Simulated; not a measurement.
# AcS (rocksalt): a single-point run

Aim: a sound single-point run of AcS (rocksalt). The structure is shown as the input types it.

Program: an electronic-structure code. Level of theory: DFT PBE, scalar-relativistic, plane waves, PAW. These are calculated values, not measurements.

2 further runs of the same task are left out: 1 that didn't finish, 1 set aside as unsound or not needed.

**1. Starting point**

The structure is cubic, space group Fm-3m (No. 225). The conventional cell has a = 6.091 Å, b = 6.091 Å, c = 6.091 Å, α = 90.00°, β = 90.00°, γ = 90.00°. Ac (site symmetry m-3m) is surrounded by 6 S at 3.05 Å. Around S (site symmetry m-3m) lie 6 Ac at 3.05 Å.

The input asks for a charge of -4 e on the cell.

Structure file:

```
Ac S
1.0
     0.00000    3.04548    3.04548
     3.04548    0.00000    3.04548
     3.04548    3.04548    0.00000
Ac S
1 1
Direct
  0.50000 0.50000 0.50000
  0.00000 0.00000 0.00000
```

**2. Input and run**

The input, input.yaml:

```yaml
crystal:
  lattice:
    - [0.0, 3.0454750746, 3.0454750746]
    - [3.0454750746, 0.0, 3.0454750746]
    - [3.0454750746, 3.0454750746, 0.0]
  atoms:
    - { symbol: Ac, position: [0.5, 0.5, 0.5] }
    - { symbol: S, position: [0.0, 0.0, 0.0] }
basis:
  ecutwfc: 600
  ecutrho_ratio: 5
kpoints:
  mp_grid: { grid: [10, 10, 10] }
hamiltonian:
  xc: pbe
scf:
  occupations: { method: gaussian, width: 0.05 }
  max_iter: 100
output:
  forces: true
  stress: true
total_charge: -4
```

The run is started by

```sh
$ dft run input.yaml --threads 2 --pin off --max-ram 3072MiB --backend cpu --events-out ev --progress --plain --runs-dir out
```

Q: Will this input give a usable result? If not, why, and what should change?

The program finished normally. It gives a pressure of -38 GPa, which is large.

In the input, total_charge is -4. With this charge the calculation describes a differently charged system.

The test: delete total_charge (the default then holds).

Timing: of two timed runs behind this (inputs of 2 atoms), the shorter needed 3.3 s of wall time and the longer 5 s, on 2 threads of Arm Neoverse V1. Among them: PBE single point, 3.3 s. The hosts were shared, so the times are rough. The program was a development build.
